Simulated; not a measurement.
# ZrSnO4: the cell at several levels of theory, part 2 of 3

The system is ZrSnO4 in the cubic fluorite host structure, a generated structure that needn't be the ground state.

Plane waves. Earlier steps stand in the parts before.

## (3) r2SCAN: cell and atoms

It starts from the cell of step 2.

input.yaml

```yaml
crystal:
  lattice:
    - [3.6319687191, 0.0, 0.0]
    - [0.0, 3.6319687191, 0.0]
    - [0.0, 0.0, 5.1353515008]
  atoms:
    - { symbol: Zr, position: [0.0, 0.0, 0.0] }
    - { symbol: O, position: [0.0, 0.5, 0.7501393752] }
    - { symbol: O, position: [0.0, 0.5, 0.2498606248] }
    - { symbol: Sn, position: [0.5, 0.5, 0.5] }
    - { symbol: O, position: [0.5, 0.0, 0.2498606248] }
    - { symbol: O, position: [0.5, 0.0, 0.7501393752] }
kpoints:
  mp_grid: { grid: [6, 6, 4] }
hamiltonian:
  xc: r2scan
scf:
  occupations: { method: fermi_dirac, width: 0.02 }
relax:
  f_tol: 0.005
  cell: {}
output:
  write_density: true
  write_potential: true
  elf: true
  volumetric_format: npy
```

Command:

```sh
$ dft run input.yaml --threads 4 --pin off --max-ram 6451MiB --backend cpu --events-out ev --progress --plain --runs-dir out
```

Log:

```text
Warning: RAYON_NUM_THREADS=4 ignored (pool sized by the plan → 4); use --threads N
Engine: dft, x86_64-unknown-linux-gnu
Pseudopotentials: kind: paw
Pseudopotential: Zr, paw, valence charge 12, recommended cutoff 500 eV (meta_gga), Zr.paw
Pseudopotential: O, paw, valence charge 6, recommended cutoff 500 eV (meta_gga), O.paw
Pseudopotential: Sn, paw, valence charge 14, recommended cutoff 500 eV (meta_gga), Sn.paw
Functional definition: r2SCAN
  parameter k0 = 0.174
  parameter k1 = 0.065
  parameter a1 = 4.9479
  exchange = r2scan_x(k0 = k0, k1 = k1, a1 = a1)
  correlation = r2scan_c
Crystal: 6 atoms, lattice volume = 67.741 Å³
Basis set: ecut = 500 eV, 1715 PW (Γ), exchange–correlation on 108×108×160 points (64 copies of the dense FFT grid, shifted against one another)
Bands: 31, of which v1, the nominal top of the filled ones, is band 25 counted from 1 (24 counted from 0)
Symmetry: 16 space group operations
Space group: P4/mmm (ITA 123), of the structure as read, at distance tolerance 4.1e-5 Å
k-points: 30 of 144
Non-local potential: Zr, projectors of the file, l = 0: 3, l = 1: 2, l = 2: 2, l = 3: 2
Non-local potential: O, projectors of the file, l = 0: 2, l = 1: 2, l = 2: 1
Non-local potential: Sn, projectors of the file, l = 0: 2, l = 1: 2, l = 2: 2, l = 3: 2
PAW form: soft (Blöchl's): semilocal exchange-correlation on the pseudo side does not see the compensation charge
PAW frozen core: Zr, regenerated for the run's functional (the file was generated under x = pbe(κ = 0.804, μ = 0.2195149727645171), c = pbe(β = 0.06672455060314922))
PAW frozen core: O, regenerated for the run's functional (the file was generated under x = pbe(κ = 0.804, μ = 0.2195149727645171), c = pbe(β = 0.06672455060314922))
PAW frozen core: Sn, regenerated for the run's functional (the file was generated under x = pbe(κ = 0.804, μ = 0.2195149727645171), c = pbe(β = 0.06672455060314922))
PAW one-centre angular grid: Zr, 590 points (default); XC on 160 Gauss nodes
PAW one-centre angular grid: O, 302 points (default); XC on 160 Gauss nodes
PAW one-centre angular grid: Sn, 590 points (default); XC on 249 of its mesh's 2787 points in the sphere
Initial density: superposition of atomic densities (neutral atoms: chi_scale 0, normalization atom), corrected by the library's trained network
Initial wavefunctions: pseudopotential atomic-orbital guess
Functional: x = r2scan, c = r2scan; τ floored in thin density (d = 2e-4 eV/Å³)
SCF iter   1: F=—  HF=-12513.065488 eV  |F-HF|=—  |Δ(HF+E_count)|=         —  Δρ=1.79e-2  dr2=2.74e-1  dr2_τ=3.23e-1  ethr=1.77e-3  ⟨swp⟩=6.0  Hψ=3802  notcnv=0
preconditioner: auto → Resta (q_TF=auto, 2.594 Å⁻¹)  ε∞=3.9  [insulator: Δε(μ)=1.353 eV  Ē_g=18.342 eV  σ=0.020 eV  W_gap=1.00  n_scr=20 (ndim 8)  ℏωp=31.3 eV  f_vac=0.033  D(μ)=0.00/eV (n_scr^D=0)  ε∞_Penn≈3.9]
SCF iter   2: F=—  HF=-12513.161309 eV  |F-HF|=—  |Δ(HF+E_count)|=   9.58e-2  Δρ=7.70e-3  dr2=2.28e-2  dr2_τ=7.36e-3  ethr=5.47e-4  ⟨swp⟩=2.2  Hψ=1736  notcnv=0  defer=45
SCF iter   3: F=—  HF=-12513.160155 eV  |F-HF|=—  |Δ(HF+E_count)|=   1.15e-3  Δρ=3.26e-3  dr2=3.53e-3  dr2_τ=3.58e-4  ethr=4.56e-5  ⟨swp⟩=2.0  Hψ=1722  notcnv=0  defer=45
SCF iter   4: F=—  HF=-12513.160109 eV  |F-HF|=—  |Δ(HF+E_count)|=   4.61e-5  Δρ=4.34e-4  dr2=7.81e-5  dr2_τ=1.47e-5  ethr=7.05e-6  ⟨swp⟩=2.0  Hψ=1287  notcnv=0  defer=45
SCF iter   5: F=—  HF=-12513.160134 eV  |F-HF|=—  |Δ(HF+E_count)|=   2.48e-5  Δρ=7.74e-5  dr2=3.15e-6  dr2_τ=3.83e-7  ethr=1.56e-7  ⟨swp⟩=2.0  Hψ=1505  notcnv=0  defer=45
SCF iter   6: F=—  HF=-12513.160135 eV  |F-HF|=—  |Δ(HF+E_count)|=   1.21e-6  Δρ=2.14e-5  dr2=3.18e-7  dr2_τ=3.98e-8  ethr=6.29e-9  ⟨swp⟩=2.0  Hψ=1479  notcnv=0  defer=45
SCF iter   7: F=-12513.160135 eV  HF=-12513.160135 eV  |F-HF|=1.07e-9  |Δ(HF+E_count)|=   3.80e-8  Δρ=3.23e-6  dr2=9.14e-9  dr2_τ=3.23e-10  ethr=2.00e-10  ⟨swp⟩=8.9  Hψ=5736  notcnv=0
SCF 1 converged in 7 iterations: F = -12513.160135 eV  dr2 = 9.14e-9
relax step   1: F+E_penalty+E_count = -12513.16013473 eV  Δ(F+E_penalty+E_count) = +0.000e0 eV  max|allowed force component| = 1.898e-1 eV/Å  Δτ_max = 0.0000 Å  P = -6.548 GPa  Ω = 67.741 Å³  (7 SCF iters, dr2 threshold 1.00e-7 eV, accepted)
Crystal: 6 atoms, lattice volume = 65.432 Å³
Basis set: ecut = 500 eV, 1675 PW (Γ), exchange–correlation on 108×108×160 points (64 copies of the dense FFT grid, shifted against one another)
Initial density: handed on by an earlier stage of this run
Initial wavefunctions: those handed on with the density
iter 1 solved again at ethr=3.74e-5 eV; its pass at ethr=3.10e-3 eV (dr2=1.87e-2 eV) is discarded
SCF iter   1: F=—  HF=-12513.165936 eV  |F-HF|=—  |Δ(HF+E_count)|=         —  Δρ=5.67e-3  dr2=1.85e-2  dr2_τ=7.22e-2  ethr=3.74e-5  ⟨swp⟩=1.9  Hψ=4879  notcnv=0
preconditioner: auto → Resta (q_TF=auto, 2.609 Å⁻¹)  ε∞=4.0  [insulator: Δε(μ)=1.397 eV  Ē_g=18.386 eV  σ=0.020 eV  W_gap=1.00  n_scr=20 (ndim 8)  ℏωp=31.8 eV  f_vac=0.028  D(μ)=0.00/eV (n_scr^D=0)  ε∞_Penn≈4.0]
SCF iter   2: F=—  HF=-12513.206456 eV  |F-HF|=—  |Δ(HF+E_count)|=   4.05e-2  Δρ=2.28e-3  dr2=4.01e-3  dr2_τ=2.48e-4  ethr=3.70e-5  ⟨swp⟩=2.3  Hψ=1607  notcnv=0
SCF iter   3: F=—  HF=-12513.206001 eV  |F-HF|=—  |Δ(HF+E_count)|=   4.55e-4  Δρ=7.13e-4  dr2=3.03e-4  dr2_τ=3.48e-5  ethr=8.02e-6  ⟨swp⟩=2.0  Hψ=1448  notcnv=0
SCF iter   4: F=—  HF=-12513.206032 eV  |F-HF|=—  |Δ(HF+E_count)|=   3.14e-5  Δρ=2.19e-4  dr2=4.31e-5  dr2_τ=2.35e-6  ethr=6.05e-7  ⟨swp⟩=2.3  Hψ=1682  notcnv=0
SCF iter   5: F=—  HF=-12513.206033 eV  |F-HF|=—  |Δ(HF+E_count)|=   1.13e-6  Δρ=1.30e-4  dr2=1.03e-5  dr2_τ=9.46e-7  ethr=8.61e-8  ⟨swp⟩=2.0  Hψ=1401  notcnv=0
SCF iter   6: F=-12513.206031 eV  HF=-12513.206031 eV  |F-HF|=7.82e-8  |Δ(HF+E_count)|=   2.27e-6  Δρ=2.83e-5  dr2=4.96e-7  dr2_τ=2.47e-8  ethr=1.20e-9  ⟨swp⟩=7.6  Hψ=6555  notcnv=0
SCF 2 converged in 6 iterations: F = -12513.206031 eV  dr2 = 4.96e-7
relax step   2: F+E_penalty+E_count = -12513.20603103 eV  Δ(F+E_penalty+E_count) = -4.590e-2 eV  max|allowed force component| = 5.980e-2 eV/Å  Δτ_max = 0.0124 Å  P = +1.137 GPa  Ω = 65.432 Å³  energy of the carried Pulay correction = +1.591e-3 eV  (6 SCF iters, dr2 threshold 6.00e-7 eV, accepted)
Crystal: 6 atoms, lattice volume = 65.760 Å³
iter 1 solved again at ethr=9.84e-7 eV; its pass at ethr=3.10e-3 eV (dr2=4.92e-4 eV) is discarded
SCF iter   1: F=—  HF=-12513.206128 eV  |F-HF|=—  |Δ(HF+E_count)|=         —  Δρ=9.08e-4  dr2=4.47e-4  dr2_τ=2.63e-3  ethr=9.84e-7  ⟨swp⟩=2.0  Hψ=4734  notcnv=0
preconditioner: auto → Resta (q_TF=auto, 2.607 Å⁻¹)  ε∞=4.0  [insulator: Δε(μ)=1.323 eV  Ē_g=18.337 eV  σ=0.020 eV  W_gap=1.00  n_scr=20 (ndim 8)  ℏωp=31.7 eV  f_vac=0.033  D(μ)=0.00/eV (n_scr^D=0)  ε∞_Penn≈4.0]
SCF iter   2: F=—  HF=-12513.207215 eV  |F-HF|=—  |Δ(HF+E_count)|=   1.09e-3  Δρ=3.50e-4  dr2=8.10e-5  dr2_τ=7.59e-6  ethr=8.94e-7  ⟨swp⟩=2.0  Hψ=1533  notcnv=0
SCF iter   3: F=—  HF=-12513.207210 eV  |F-HF|=—  |Δ(HF+E_count)|=   5.04e-6  Δρ=1.24e-4  dr2=8.61e-6  dr2_τ=8.74e-7  ethr=1.62e-7  ⟨swp⟩=2.4  Hψ=1445  notcnv=0
SCF iter   4: F=—  HF=-12513.207211 eV  |F-HF|=—  |Δ(HF+E_count)|=   8.29e-7  Δρ=3.10e-5  dr2=8.46e-7  dr2_τ=4.45e-8  ethr=1.72e-8  ⟨swp⟩=2.3  Hψ=1612  notcnv=0
SCF iter   5: F=-12513.207211 eV  HF=-12513.207211 eV  |F-HF|=1.19e-7  |Δ(HF+E_count)|=   3.58e-8  Δρ=1.70e-5  dr2=1.72e-7  dr2_τ=1.46e-8  ethr=1.20e-9  ⟨swp⟩=9.2  Hψ=6032  notcnv=0
SCF 3 converged in 5 iterations: F = -12513.207211 eV  dr2 = 1.72e-7
relax step   3: F+E_penalty+E_count = -12513.20721095 eV  Δ(F+E_penalty+E_count) = -1.180e-3 eV  max|allowed force component| = 1.424e-2 eV/Å  Δτ_max = 0.0031 Å  P = -0.030 GPa  Ω = 65.760 Å³  energy of the carried Pulay correction = +1.361e-3 eV  (5 SCF iters, dr2 threshold 6.00e-7 eV, accepted)
Crystal: 6 atoms, lattice volume = 65.757 Å³
iter 1 solved again at ethr=7.53e-9 eV; its pass at ethr=3.10e-3 eV (dr2=3.77e-6 eV) is discarded
SCF iter   1: F=—  HF=-12513.207219 eV  |F-HF|=—  |Δ(HF+E_count)|=         —  Δρ=7.26e-5  dr2=3.83e-6  dr2_τ=9.23e-5  ethr=7.53e-9  ⟨swp⟩=2.0  Hψ=4184  notcnv=0
preconditioner: auto → Resta (q_TF=auto, 2.607 Å⁻¹)  ε∞=4.0  [insulator: Δε(μ)=1.333 eV  Ē_g=18.340 eV  σ=0.020 eV  W_gap=1.00  n_scr=20 (ndim 8)  ℏωp=31.7 eV  f_vac=0.032  D(μ)=0.00/eV (n_scr^D=0)  ε∞_Penn≈4.0]
SCF iter   2: F=—  HF=-12513.207227 eV  |F-HF|=—  |Δ(HF+E_count)|=   7.84e-6  Δρ=3.41e-5  dr2=5.21e-7  dr2_τ=9.40e-8  ethr=7.53e-9  ⟨swp⟩=2.0  Hψ=1410  notcnv=0
SCF iter   3: F=—  HF=-12513.207227 eV  |F-HF|=—  |Δ(HF+E_count)|=   3.16e-9  Δρ=1.24e-5  dr2=5.89e-8  dr2_τ=9.45e-9  ethr=1.04e-9  ⟨swp⟩=2.0  Hψ=1231  notcnv=0
SCF iter   4: F=-12513.207227 eV  HF=-12513.207227 eV  |F-HF|=1.13e-9  |Δ(HF+E_count)|=   1.46e-8  Δρ=2.73e-6  dr2=2.37e-9  dr2_τ=3.04e-10  ethr=2.53e-11  ⟨swp⟩=8.1  Hψ=5502  notcnv=0
SCF 4 converged in 4 iterations: F = -12513.207227 eV  dr2 = 2.37e-9
relax step   4: F+E_penalty+E_count = -12513.20722709 eV  Δ(F+E_penalty+E_count) = -1.614e-5 eV  max|allowed force component| = 5.093e-3 eV/Å  Δτ_max = 0.0007 Å  P = -0.031 GPa  Ω = 65.757 Å³  energy of the carried Pulay correction = +1.363e-3 eV  (4 SCF iters, dr2 threshold 1.27e-8 eV, accepted)
Crystal: 6 atoms, lattice volume = 65.749 Å³
iter 1 solved again at ethr=9.71e-10 eV; its pass at ethr=3.10e-3 eV (dr2=4.86e-7 eV) is discarded
SCF iter   1: F=—  HF=-12513.207234 eV  |F-HF|=—  |Δ(HF+E_count)|=         —  Δρ=2.18e-5  dr2=5.27e-7  dr2_τ=6.42e-6  ethr=9.71e-10  ⟨swp⟩=2.2  Hψ=4331  notcnv=0
SCF iter   2: F=—  HF=-12513.207235 eV  |F-HF|=—  |Δ(HF+E_count)|=   9.10e-7  Δρ=1.16e-5  dr2=1.27e-7  dr2_τ=4.31e-9  ethr=9.71e-10  ⟨swp⟩=2.0  Hψ=1410  notcnv=0
SCF iter   3: F=—  HF=-12513.207235 eV  |F-HF|=—  |Δ(HF+E_count)|=   2.46e-8  Δρ=4.78e-6  dr2=9.62e-9  dr2_τ=1.94e-9  ethr=2.53e-10  ⟨swp⟩=2.0  Hψ=1293  notcnv=0
SCF iter   4: F=-12513.207235 eV  HF=-12513.207235 eV  |F-HF|=1.09e-10  |Δ(HF+E_count)|=   1.23e-9  Δρ=1.27e-6  dr2=9.05e-10  dr2_τ=1.05e-10  ethr=3.24e-12  ⟨swp⟩=7.6  Hψ=4940  notcnv=0
SCF 5 converged in 4 iterations: F = -12513.207235 eV  dr2 = 9.05e-10
relax step   5: F+E_penalty+E_count = -12513.20723498 eV  Δ(F+E_penalty+E_count) = -7.893e-6 eV  max|allowed force component| = 7.365e-7 eV/Å  Δτ_max = 0.0002 Å  P = -0.000 GPa  Ω = 65.749 Å³  energy of the carried Pulay correction = +1.369e-3 eV  (4 SCF iters, dr2 threshold 1.62e-9 eV, accepted)
Initial wavefunctions: pseudopotential atomic-orbital guess (no wavefunctions were taken with the density)
iter 1 solved again at ethr=8.02e-8 eV; its pass at ethr=3.10e-3 eV (dr2=4.01e-5 eV) is discarded
SCF iter   1: F=—  HF=-12513.205715 eV  |F-HF|=—  |Δ(HF+E_count)|=         —  Δρ=1.14e-4  dr2=8.33e-7  dr2_τ=4.94e-6  ethr=8.02e-8  ⟨swp⟩=3.7  Hψ=6557  notcnv=0
preconditioner: auto → Resta (q_TF=auto, 2.607 Å⁻¹)  ε∞=4.0  [insulator: Δε(μ)=1.332 eV  Ē_g=18.340 eV  σ=0.020 eV  W_gap=1.00  n_scr=20 (ndim 8)  ℏωp=31.7 eV  f_vac=0.032  D(μ)=0.00/eV (n_scr^D=0)  ε∞_Penn≈4.0]
SCF iter   2: F=—  HF=-12513.205716 eV  |F-HF|=—  |Δ(HF+E_count)|=   1.43e-6  Δρ=5.96e-5  dr2=2.50e-7  dr2_τ=2.97e-7  ethr=1.67e-9  ⟨swp⟩=2.3  Hψ=1449  notcnv=0
SCF iter   3: F=—  HF=-12513.205717 eV  |F-HF|=—  |Δ(HF+E_count)|=   4.17e-7  Δρ=1.25e-5  dr2=6.38e-8  dr2_τ=1.70e-8  ethr=4.99e-10  ⟨swp⟩=2.0  Hψ=1407  notcnv=0
SCF iter   4: F=—  HF=-12513.205717 eV  |F-HF|=—  |Δ(HF+E_count)|=   1.25e-8  Δρ=2.19e-6  dr2=2.40e-9  dr2_τ=3.09e-10  ethr=1.28e-10  ⟨swp⟩=2.0  Hψ=1266  notcnv=0
SCF iter   5: F=-12513.205717 eV  HF=-12513.205717 eV  |F-HF|=2.91e-11  |Δ(HF+E_count)|=  5.46e-11  Δρ=3.76e-7  dr2=4.71e-11  dr2_τ=1.37e-11  ethr=1.00e-12  ⟨swp⟩=5.6  Hψ=5295  notcnv=0
SCF 6 converged in 5 iterations: F = -12513.205717 eV  dr2 = 4.71e-11
relax step   6: F+E_penalty+E_count = -12513.20571665 eV  Δ(F+E_penalty+E_count) = +1.518e-3 eV  max|allowed force component| = 4.766e-5 eV/Å  Δτ_max = 0.0000 Å  P = +0.016 GPa  Ω = 65.749 Å³  stress off target by 1.91e-2 GPa  SCF on the basis re-selected at this cell (its energy is not comparable with the rows above)  (5 SCF iters)
basis re-selected at this cell: Δ(F+E_penalty+E_count) = +1.518e-3 eV, ΔP = +0.016 GPa vs the last step (what re-selecting the basis moved, of the pressure what is left beyond the Pulay correction that the steps carried, after the strain that the cell walked since its last selection, with what the two solves' SCF thresholds leave and, on support functions, any second-order correction that the steps lacked; it is no measure of the basis error at this ecutwfc). This SCF's stress stands 1.91e-2 GPa from its target on what of the cell is left free (relax.cell.stress_tol is 5.00e-2 GPa) and its largest allowed force component is 4.77e-5 eV/Å (relax.f_tol is 5.00e-3 eV/Å): within both
SCF converged after 5 iterations
Free energy (F): -12513.205717 eV
Harris-Foulkes:  -12513.205717 eV  (|F-HF|=2.91e-11)
Internal energy: -12513.205717 eV  (E = F + TS)
E sigma→0 (E₀):  -12513.205717 eV
Fermi energy:    12.314420 eV
--- Per-component energies (eV) ---
  E_band       = -109.494175
  E_kinetic    = 1233.997795
  E_local      = -2348.709554  (includes V_loc(G=0)·N_el)
  E_nonlocal   = 234.971644
  E_hartree    = 1037.292196
  E_xc         = -824.097967
  E_vxc        = -738.233712  (∫ρ·V_xc dr)
  E_paw        = -7782.414093  (= ΣΔE_a)
  E_vpaw       = -611.307524  (= ΣTr[D̂ρ^β])
  E_aug_tail   = 0.004465  (compensation charges beyond the density's cutoff)
  E_vtau       = 45.198160  (kinetic-family band-sum trace: ∫τ·v_τ [+ j·A + Jᵃ·Aᵃ] dr)
  E_ewald      = -4064.693017
  E_core_change = 0.442815  (= ΣΔE_core)
  E_smearing   = -0.000000  (= −TS)
  E_closure    = -0.000000  (closes the sum)
  Σ components = -12513.205717   (vs F -12513.205717, Δ=0.00e0)
--- Forces (eV/Å), atoms counted from 1 ---
  atom   1  Zr     0.00000000     0.00000000     0.00000000
  atom   2  O      0.00000000     0.00000000    -0.00004766
  atom   3  O      0.00000000     0.00000000     0.00004766
  atom   4  Sn     0.00000000     0.00000000     0.00000000
  atom   5  O      0.00000000     0.00000000     0.00004766
  atom   6  O      0.00000000     0.00000000    -0.00004766
  max |Σ_I F_I| component: 6.94e-18 eV/Å
--- Stress (GPa, compression-positive) ---
        0.014159       0.000000       0.000000
        0.000000       0.014159       0.000000
        0.000000       0.000000       0.019065
  P = ⅓ Tr σ = 0.0158 GPa (0.158 kbar)
--- Band table (eV; the first three rows and the last of 30) ---
  k-point 0: bands = ["-38.0269", "-15.5488", "-15.2501", "-15.2501", "-9.9868", "-9.5399", "-9.5399", "-9.5120", "-9.4314", "-8.3714", "-6.3805", "-5.5854", "-5.1375", "4.4940", "6.9489", "6.9489", "7.1512", "7.1512", "7.3500", "10.6366", "10.7784", "10.7784", "11.0214", "11.0214", "11.5295", "12.9787", "16.0163", "16.4012", "19.4551", "19.5436", "20.3519"]
  k-point 1: bands = ["-38.0268", "-15.5603", "-15.2502", "-15.2502", "-9.9742", "-9.5389", "-9.5389", "-9.5112", "-9.4314", "-8.1129", "-6.7174", "-5.6959", "-5.0576", "5.1453", "6.3601", "6.3601", "7.7783", "7.9393", "7.9393", "9.2220", "10.4898", "10.4898", "10.8574", "11.1505", "11.1505", "14.0497", "16.0169", "16.3758", "18.6125", "19.6192", "19.6192"]
  k-point 2: bands = ["-38.0268", "-15.5717", "-15.2503", "-15.2503", "-9.9613", "-9.5379", "-9.5379", "-9.5103", "-9.4313", "-7.4723", "-7.4328", "-5.7843", "-4.9998", "6.1098", "6.1098", "6.3857", "7.5385", "8.4642", "8.4642", "8.4889", "9.9272", "10.1608", "10.1608", "11.2490", "11.2490", "15.2243", "15.8349", "16.0175", "18.1460", "19.1702", "19.1702"]
  k-point 29: bands = ["-37.9938", "-15.6640", "-15.6640", "-15.3017", "-9.8652", "-9.8652", "-9.4903", "-9.4604", "-9.4404", "-6.8423", "-6.8423", "-5.1906", "-5.1906", "3.4675", "4.9217", "6.8774", "7.5853", "7.8296", "7.8296", "9.7621", "9.7621", "10.1917", "11.3221", "11.3361", "11.6462", "15.6687", "16.6726", "16.7594", "18.0667", "18.0667", "19.4153"]
--- Relaxed structure (5 steps of the walk, 5 accepted, 1 SCFs on fresh bases) ---
  F+E_penalty+E_count = -12513.20571665 eV   max|allowed force component| = 4.766e-5 eV/Å   (the final SCF, on the basis selected at the relaxed cell)
  cell:  # Å, volume = 65.7493 Å³
    - [3.5953309770678326, 4.306564542722085e-34, 0.0]
    - [4.306564542722085e-34, 3.5953309770678326, 0.0]
    - [0.0, 0.0, 5.086435646490105]
  atoms:
    - { symbol: Zr, position: [8.026572406057686e-36, -2.589216905179898e-38, -3.5187535274414496e-21] }
    - { symbol: O, position: [-6.99088564398572e-36, 0.5, 0.7482190834747338] }
    - { symbol: O, position: [-6.99088564398572e-36, 0.5, 0.25178091652526624] }
    - { symbol: Sn, position: [0.5, 0.5, 0.5] }
    - { symbol: O, position: [0.5, -1.2946084525899621e-37, 0.25178091652526624] }
    - { symbol: O, position: [0.5, 2.5892169051786413e-38, 0.7482190834747338] }
```

Wall time 9.8 s (4 threads of Intel Xeon Platinum 8488C (Sapphire Rapids), shared host); peak memory 0.65 GiB.

Step by step:

```
step  energy change (meV/atom)  largest force (eV/Å)  pressure (GPa)  volume (Å³/atom)
   1                       0.0                0.1898           -6.55            11.290
   2                      -7.6                0.0598            1.14            10.905
   3                      -7.8                0.0142           -0.03            10.960
   4                      -7.8                0.0051           -0.03            10.959
   5                      -7.8                0.0000            0.00            10.958
   6                      -7.6                0.0000            0.02            10.958
```

Step 6 solves the same cell on a plane-wave basis chosen anew, so the energy can jump there without a move.

The table lists every geometry solved, with passes on a fresh basis, whose energies don't compare exactly with the rows above.

|  | before | after | change |
| --- | --- | --- | --- |
| a (Å) | 3.632 | 3.595 | -1.01 % |
| c (Å) | 5.135 | 5.086 | -0.95 % |
| volume (Å³/atom) | 11.290 | 10.958 | -2.94 % |
| shortest distance (Å) | 2.224 | 2.197 | -1.21 % |
| space group | P4/mmm | P4/mmm | same |

[end of part 2 of 3]
